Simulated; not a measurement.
# NiTe2: single point

The task, for NiTe2: one run (single point).

Computed with an electronic-structure code (DFT PBEsol, spin-orbit coupling, plane waves, PAW, unless a step's input says otherwise).

### Step 1. The system as given

The structure is trigonal, space group P-3m1 (No. 164). The conventional cell has a = 3.855 Å, b = 3.855 Å, c = 5.266 Å, α = 90.00°, β = 90.00°, γ = 120.00°. Around Ni (site symmetry -3m) lie 6 Te at 2.59 Å. Te (site symmetry 3m) has 3 Ni at 2.59 Å as nearest neighbours.

Coordinates:

```
CELL_PARAMETERS angstrom
3.85500 0.00000 0.00000
-1.92750 3.33853 0.00000
0.00000 0.00000 5.26590
ATOMIC_POSITIONS crystal
Ni 0.00000 0.00000 0.00000
Te 0.33333 0.66667 0.25000
Te 0.66667 0.33333 0.75000
```

### Step 2. Single point: NiTe2

Contents of input.yaml:

```yaml
crystal:
  lattice:
    - [3.855, 0.0, 0.0]
    - [-1.9275, 3.3385279316, 0.0]
    - [0.0, 0.0, 5.2659]
  atoms:
    - { symbol: Ni, position: [0.0, 0.0, 0.0] }
    - { symbol: Te, position: [0.3333333333, 0.6666666667, 0.25] }
    - { symbol: Te, position: [0.6666666667, 0.3333333333, 0.75] }
scf:
  occupations: { method: gaussian, width: 0.03 }
output:
  eigenstates: { nscf_kmesh: { grid: [30, 30, 24] } }
hamiltonian:
  xc: pbesol
kpoints:
  mp_grid: { grid: [15, 15, 12] }
magnetization:
  noncollinear: true
  spin_orbit: true
```

Started as:

```bash
$ dft run input.yaml --threads 4 --pin off --max-ram 12288MiB --backend cpu --events-out ev --progress --plain --runs-dir out
```

Log:

```text
Warning: RAYON_NUM_THREADS=4 ignored (pool sized by the plan → 4); use --threads N
Engine: dft, aarch64-unknown-linux-gnu
Pseudopotentials: kind: paw_fr
Pseudopotential: Ni, paw_fr, valence charge 18, recommended cutoff 420 eV (normal), Ni.paw#standard-fr
Pseudopotential: Te, paw_fr, valence charge 16, recommended cutoff 420 eV (normal), Te.paw#standard-fr
Functional definition: PBEsol
  exchange = pbesol_x
  correlation = pbesol_c
non-collinear run that drives no moment, with spin-orbit: no starting moment large enough to seed its density (crystal.atoms[].spin), no starting occupations that ask for one, no magnetisation constraint and no magnetic field, so the semilocal B_xc is pinned to zero
Crystal: 3 atoms, lattice volume = 67.772 Å³
Basis set: ecut = 420 eV, 1325 PW (Γ)
Bands: 60, of which v1, the nominal top of the filled ones, is band 50 counted from 1 (49 counted from 0)
Symmetry: 12 space group operations + 12 with time reversal
Magnetic group: BNS 164.86 (UNI 1316), of the structure as read, at distance tolerance 4.1e-5 Å
k-points: 284 of 2700
Projection manifold: j_resolved (fully-relativistic pseudo-atomic orbitals)
Non-local potential: Ni, projectors of the file, l = 0: 3, l = 1: 4, l = 2: 6, l = 3: 2
Non-local potential: Te, projectors of the file, l = 0: 2, l = 1: 4, l = 2: 4, l = 3: 4
PAW form: soft (Blöchl's): semilocal exchange-correlation on the pseudo side does not see the compensation charge
PAW frozen core: Ni, regenerated for the run's functional, and the local potential with it (the file was generated under x = pbe(κ = 0.804, μ = 0.2195149727645171), c = pbe(β = 0.06672455060314922))
PAW frozen core: Te, regenerated for the run's functional, and the local potential with it (the file was generated under x = pbe(κ = 0.804, μ = 0.2195149727645171), c = pbe(β = 0.06672455060314922))
PAW one-centre angular grid: Ni, 590 points (default); XC on 64 Gauss nodes
PAW one-centre angular grid: Te, 590 points (default); XC on 64 Gauss nodes
Initial density: superposition of atomic densities (chi_scale 0.1, normalization cell, long waves kept (reshape's long-wave potential 0.01 eV rms))
Initial wavefunctions: pseudopotential atomic-orbital guess
Functional: x = pbesol(κ = 0.804, μ = 0.12345679012345678), c = pbesol(β = 0.046)
SCF iter   1: F=—  HF=-19618.268551 eV  |F-HF|=—  |Δ(HF+E_count)|=         —  Δρ=1.89e-1  dr2=2.56e1  dr2_m=0.00e0 (ungated)  ethr=3.10e-3  |M|=0.00e0 ∫|m|=0.00e0 μB  |m|>n=0.0e0 m-floor=0.0e0 τ_xc=0.0e0  β_m=0.30  ⟨swp⟩=9.4  Hψ=44181  notcnv=0  defer=6
preconditioner: auto → Kerker (q_TF=auto, 2.593 Å⁻¹)  [metal: Δε(μ)=0.001 eV  Ē_g=9.429 eV  σ=0.030 eV  W_gap=0.02  n_scr=22 (ndim 8)  ℏωp=21.2 eV  f_vac=0.003  D(μ)=1.46/eV (n_scr^D=8)]
spin=Noncollinear: Kerker preconditioning applied to the charge; magnetization (m_x, m_y, m_z) channels mix plain (no charge-response kernel on spin).
SCF iter   2: F=—  HF=-19615.351414 eV  |F-HF|=—  |Δ(HF+E_count)|=    2.92e0  Δρ=6.59e-2  dr2=1.90e0  dr2_m=0.00e0 (ungated)  ethr=3.10e-3  |M|=0.00e0 ∫|m|=0.00e0 μB  |m|>n=0.0e0 m-floor=0.0e0 τ_xc=0.0e0  β_m=0.28  ⟨swp⟩=3.1  Hψ=19559  notcnv=0  defer=1396
SCF iter   3: F=—  HF=-19614.937047 eV  |F-HF|=—  |Δ(HF+E_count)|=   4.14e-1  Δρ=3.61e-2  dr2=2.48e0  dr2_m=0.00e0 (ungated)  ethr=3.10e-3  |M|=0.00e0 ∫|m|=0.00e0 μB  |m|>n=0.0e0 m-floor=0.0e0 τ_xc=0.0e0  β_m=0.44  ⟨swp⟩=2.0  Hψ=12708  notcnv=0  defer=1420
SCF iter   4: F=—  HF=-19614.541270 eV  |F-HF|=—  |Δ(HF+E_count)|=   3.96e-1  Δρ=6.67e-2  dr2=1.81e0  dr2_m=0.00e0 (ungated)  ethr=3.10e-3  |M|=0.00e0 ∫|m|=0.00e0 μB  |m|>n=0.0e0 m-floor=0.0e0 τ_xc=0.0e0  β_m=0.72  ⟨swp⟩=2.9  Hψ=11590  notcnv=0  defer=1416
SCF iter   5: F=—  HF=-19614.458643 eV  |F-HF|=—  |Δ(HF+E_count)|=   8.26e-2  Δρ=2.09e-2  dr2=1.61e-1  dr2_m=0.00e0 (ungated)  ethr=3.10e-3  |M|=0.00e0 ∫|m|=0.00e0 μB  |m|>n=0.0e0 m-floor=0.0e0 τ_xc=0.0e0  β_m=0.64  ⟨swp⟩=2.0  Hψ=10574  notcnv=0  defer=1430
SCF iter   6: F=—  HF=-19614.461138 eV  |F-HF|=—  |Δ(HF+E_count)|=   2.49e-3  Δρ=2.51e-2  dr2=6.00e-1  dr2_m=0.00e0 (ungated)  ethr=3.21e-4  |M|=0.00e0 ∫|m|=0.00e0 μB  |m|>n=0.0e0 m-floor=0.0e0 τ_xc=0.0e0  β_m=0.82  ⟨swp⟩=2.0  Hψ=15283  notcnv=0  defer=1440  recentre
SCF iter   7: F=—  HF=-19614.418990 eV  |F-HF|=—  |Δ(HF+E_count)|=   4.21e-2  Δρ=1.06e-2  dr2=5.78e-2  dr2_m=0.00e0 (ungated)  ethr=3.21e-4  |M|=0.00e0 ∫|m|=0.00e0 μB  |m|>n=0.0e0 m-floor=0.0e0 τ_xc=0.0e0  β_m=0.62  ⟨swp⟩=2.2  Hψ=11894  notcnv=0  defer=1426
SCF iter   8: F=—  HF=-19614.391742 eV  |F-HF|=—  |Δ(HF+E_count)|=   2.72e-2  Δρ=4.05e-3  dr2=8.84e-3  dr2_m=0.00e0 (ungated)  ethr=1.16e-4  |M|=0.00e0 ∫|m|=0.00e0 μB  |m|>n=0.0e0 m-floor=0.0e0 τ_xc=0.0e0  β_m=0.81  ⟨swp⟩=2.2  Hψ=11629  notcnv=0  defer=1426
SCF iter   9: F=—  HF=-19614.387320 eV  |F-HF|=—  |Δ(HF+E_count)|=   4.42e-3  Δρ=6.57e-4  dr2=2.86e-4  dr2_m=0.00e0 (ungated)  ethr=1.77e-5  |M|=0.00e0 ∫|m|=0.00e0 μB  |m|>n=0.0e0 m-floor=0.0e0 τ_xc=0.0e0  β_m=0.91  ⟨swp⟩=2.0  Hψ=15330  notcnv=0  defer=1426
SCF iter  10: F=—  HF=-19614.387183 eV  |F-HF|=—  |Δ(HF+E_count)|=   1.37e-4  Δρ=8.10e-5  dr2=5.97e-6  dr2_m=0.00e0 (ungated)  ethr=5.72e-7  |M|=0.00e0 ∫|m|=0.00e0 μB  |m|>n=0.0e0 m-floor=0.0e0 τ_xc=0.0e0  β_m=0.95  ⟨swp⟩=2.0  Hψ=14977  notcnv=0  defer=1426
SCF iter  11: F=—  HF=-19614.387183 eV  |F-HF|=—  |Δ(HF+E_count)|=   3.17e-8  Δρ=2.83e-5  dr2=5.70e-7  dr2_m=0.00e0 (ungated)  ethr=1.19e-8  |M|=0.00e0 ∫|m|=0.00e0 μB  |m|>n=0.0e0 m-floor=0.0e0 τ_xc=0.0e0  β_m=0.98  ⟨swp⟩=2.0  Hψ=10432  notcnv=0  defer=1426
SCF iter  12: F=—  HF=-19614.387183 eV  |F-HF|=—  |Δ(HF+E_count)|=  8.19e-10  Δρ=1.39e-5  dr2=1.21e-7  dr2_m=0.00e0 (ungated)  ethr=2.00e-10  |M|=0.00e0 ∫|m|=0.00e0 μB  |m|>n=0.0e0 m-floor=0.0e0 τ_xc=0.0e0  β_m=0.99  ⟨swp⟩=11.0  Hψ=37090  notcnv=0
SCF iter  13: F=-19614.387183 eV  HF=-19614.387183 eV  |F-HF|=2.63e-8  |Δ(HF+E_count)|=   2.11e-9  Δρ=8.01e-6  dr2=2.99e-8  dr2_m=0.00e0 (ungated)  ethr=2.00e-10  |M|=0.00e0 ∫|m|=0.00e0 μB  |m|>n=0.0e0 m-floor=0.0e0 τ_xc=0.0e0  ⟨swp⟩=2.0  Hψ=16735  notcnv=0
SCF 1 converged in 13 iterations: F = -19614.387183 eV  dr2 = 2.99e-8
NSCF: frozen V_eff on 2008 k-points
SCF converged after 13 iterations
Magnetization: |M| = 0.0000 μB,  M = (+0.0000, +0.0000, +0.0000) μB
Absolute magnetization: 0.0000 μB (∫|m|)
  site 0: m = (+0.0000, +0.0000, +0.0000) μB, |m| = 0.0000 μB  (R = 1.07 Å)
  site 1: m = (+0.0000, +0.0000, +0.0000) μB, |m| = 0.0000 μB  (R = 1.07 Å)
  site 2: m = (+0.0000, +0.0000, +0.0000) μB, |m| = 0.0000 μB  (R = 1.07 Å)
Free energy (F): -19614.387183 eV
Harris-Foulkes:  -19614.387183 eV  (|F-HF|=2.63e-8)
Internal energy: -19614.386405 eV  (E = F + TS)
E sigma→0 (E₀):  -19614.386794 eV
Entropy (-TS):   -0.000778 eV (-0.259 meV/atom)
Fermi energy:    12.316737 eV
--- Per-component energies (eV) ---
  E_band       = -814.340783
  E_kinetic    = 647.610273
  E_local      = -7000.196267  (includes V_loc(G=0)·N_el)
  E_nonlocal   = 24.359356
  E_hartree    = 3561.404650
  E_xc         = -332.293780
  E_vxc        = -318.979018  (∫ρ·V_xc dr)
  E_paw        = -10773.538040  (= ΣΔE_a)
  E_vpaw       = -1289.933174  (= ΣTr[D̂ρ^β])
  E_aug_tail   = 0.000180  (compensation charges beyond the density's cutoff)
  E_ewald      = -5742.688018
  E_core_change = 0.955242  (= ΣΔE_core)
  E_smearing   = -0.000778  (= −TS)
  E_closure    = -0.000000  (closes the sum)
  Σ components = -19614.387183   (vs F -19614.387183, Δ=0.00e0)
--- Band table (eV; the first three rows and the last of 284) ---
  k-point 0: bands = ["-90.8684", "-90.8684", "-52.9108", "-52.9108", "-50.7283", "-50.7283", "-50.6996", "-50.6996", "-25.7299", "-25.7299", "-25.7178", "-25.7178", "-25.7030", "-25.7030", "-25.6983", "-25.6983", "-24.2618", "-24.2618", "-24.2579", "-24.2579", "-24.2537", "-24.2537", "-24.2375", "-24.2375", "-24.2277", "-24.2277", "-24.2276", "-24.2276", "-1.5291", "-1.5291", "1.8530", "1.8530", "6.1242", "6.1242", "8.5872", "8.5872", "8.7331", "8.7331", "10.1259", "10.1259", "10.1712", "10.1712", "10.6452", "10.6452", "12.0879", "12.0879", "12.9043", "12.9043", "13.0260", "13.0260", "13.4151", "13.4151", "14.7181", "14.7181", "15.7997", "15.7997", "17.7063", "17.7063", "18.6570", "18.6570"]
  k-point 1: bands = ["-90.8684", "-90.8684", "-52.9108", "-52.9108", "-50.7283", "-50.7283", "-50.6996", "-50.6996", "-25.7297", "-25.7297", "-25.7180", "-25.7180", "-25.7029", "-25.7029", "-25.6983", "-25.6983", "-24.2618", "-24.2618", "-24.2575", "-24.2575", "-24.2539", "-24.2539", "-24.2378", "-24.2378", "-24.2279", "-24.2279", "-24.2273", "-24.2273", "-1.4973", "-1.4973", "1.7328", "1.7328", "6.2927", "6.2927", "8.5955", "8.5955", "8.7390", "8.7390", "10.1254", "10.1254", "10.1700", "10.1700", "10.6439", "10.6439", "12.0380", "12.0380", "12.8355", "12.8355", "13.0780", "13.0780", "13.4969", "13.4969", "14.5281", "14.5281", "15.8417", "15.8417", "17.7877", "17.7877", "18.5673", "18.5673"]
  k-point 2: bands = ["-90.8684", "-90.8684", "-52.9108", "-52.9108", "-50.7283", "-50.7283", "-50.6996", "-50.6996", "-25.7291", "-25.7291", "-25.7186", "-25.7186", "-25.7027", "-25.7027", "-25.6986", "-25.6986", "-24.2615", "-24.2615", "-24.2565", "-24.2565", "-24.2545", "-24.2545", "-24.2388", "-24.2388", "-24.2280", "-24.2280", "-24.2268", "-24.2268", "-1.4025", "-1.4025", "1.4234", "1.4234", "6.7439", "6.7439", "8.6188", "8.6188", "8.7555", "8.7555", "10.1240", "10.1240", "10.1667", "10.1667", "10.6385", "10.6385", "11.9194", "11.9194", "12.7002", "12.7002", "13.1908", "13.1908", "13.6696", "13.6696", "14.0492", "14.0492", "15.9706", "15.9706", "17.9659", "17.9659", "18.3513", "18.3513"]
  k-point 283: bands = ["-90.8683", "-90.8683", "-52.9110", "-52.9110", "-50.7288", "-50.7288", "-50.6997", "-50.6997", "-25.7239", "-25.7239", "-25.7232", "-25.7232", "-25.6981", "-25.6981", "-25.6974", "-25.6974", "-24.2609", "-24.2609", "-24.2558", "-24.2558", "-24.2484", "-24.2484", "-24.2432", "-24.2432", "-24.2234", "-24.2234", "-24.2232", "-24.2232", "1.1684", "1.1684", "1.1723", "1.1723", "6.6622", "6.6622", "6.8286", "6.8286", "7.1451", "7.1451", "8.3743", "8.3743", "9.7205", "9.7205", "9.7968", "9.7968", "10.2973", "10.2973", "10.5629", "10.5629", "10.6300", "10.6300", "14.2683", "14.2683", "14.5252", "14.5252", "19.1058", "19.1058", "19.1142", "19.1142", "19.4111", "19.4111"]
```

It took 7.7 min on 4 threads of Arm Neoverse V2, shared host; peak memory 6.1 GiB.

### Step 3. Summary of results

| step | volume (Å³/atom) | pressure (GPa) | energy (eV) | gap on the mesh (eV) | time |
| --- | --- | --- | --- | --- | --- |
| 2 | 22.59 | n/a | -19614.387 | 0.00 | 7.7 min |

**Reading.** The values hold for the settings typed; their convergence was not tested in this session.
